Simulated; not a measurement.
# TaTiAlC: the cost of one run

Method: DFT PBE, scalar-relativistic, plane waves, PAW.

## (1) The starting structure

Symmetry: P4/nmm, No. 129, tetragonal system. The conventional cell has a = 3.852 Å, b = 3.852 Å, c = 7.712 Å, α = 90.00°, β = 90.00°, γ = 90.00°. Ti (site symmetry -4m2) has 4 Al at 2.16 Å in its first shell of neighbours. Around Ta (site symmetry 4mm) lie 4 C at 2.26 Å. Around Al (site symmetry 4mm) lie 4 Ti at 2.16 Å. C (site symmetry -4m2) is surrounded by 4 Ta at 2.26 Å.

Structure file:

```
CELL_PARAMETERS angstrom
3.85214 0.00000 0.00000
0.00000 3.85214 0.00000
0.00000 0.00000 7.71170
ATOMIC_POSITIONS crystal
Ti 0.00000 0.00000 0.50000
Ti 0.50000 0.50000 0.50000
Ta 0.50000 0.00000 0.15310
Ta 0.00000 0.50000 0.84690
Al 0.50000 0.00000 0.62600
Al 0.00000 0.50000 0.37400
C 0.00000 0.00000 0.00000
C 0.50000 0.50000 0.00000
```

This is candidate A: LaNiPO type (P4/nmm, No. 129).

(A quick probe on a coarse mesh, which set the mesh and smearing, is not shown.)

## (3) Rough relaxation on the coarse mesh (candidate A)

File input.yaml:

```yaml
crystal:
  lattice:
    - [3.8521371154, 0.0, 0.0]
    - [0.0, 3.8521371154, 0.0]
    - [0.0, 0.0, 7.7117003125]
  atoms:
    - { symbol: Ti, position: [0.0, 0.0, 0.5] }
    - { symbol: Ti, position: [0.5, 0.5, 0.5] }
    - { symbol: Ta, position: [0.5, 0.0, 0.1531] }
    - { symbol: Ta, position: [0.0, 0.5, 0.8469] }
    - { symbol: Al, position: [0.5, 0.0, 0.626] }
    - { symbol: Al, position: [0.0, 0.5, 0.374] }
    - { symbol: C, position: [0.0, 0.0, 0.0] }
    - { symbol: C, position: [0.5, 0.5, 0.0] }
basis:
  ecutwfc: 420
kpoints:
  mp_grid: { grid: [4, 4, 2] }
hamiltonian:
  xc: pbe
scf:
  occupations: { method: gaussian, width: 0.1 }
  lower_state_search: "off"
output:
  forces: true
  stress: true
  eigenvalues: true
relax:
  adjacent_minimum: "off"
  f_tol: 0.04
  max_steps: 70
  cell: { stress_tol: 0.4 }
```

Command:

```
> dft run input.yaml --threads 1 --pin off --max-ram 2560MiB --backend cpu --events-out ev --progress --plain --runs-dir out
```

Q: Estimate wall time and peak memory on 1 thread of Arm Neoverse V2, shared host.

About 45 s, with a peak of 0.41 GiB.
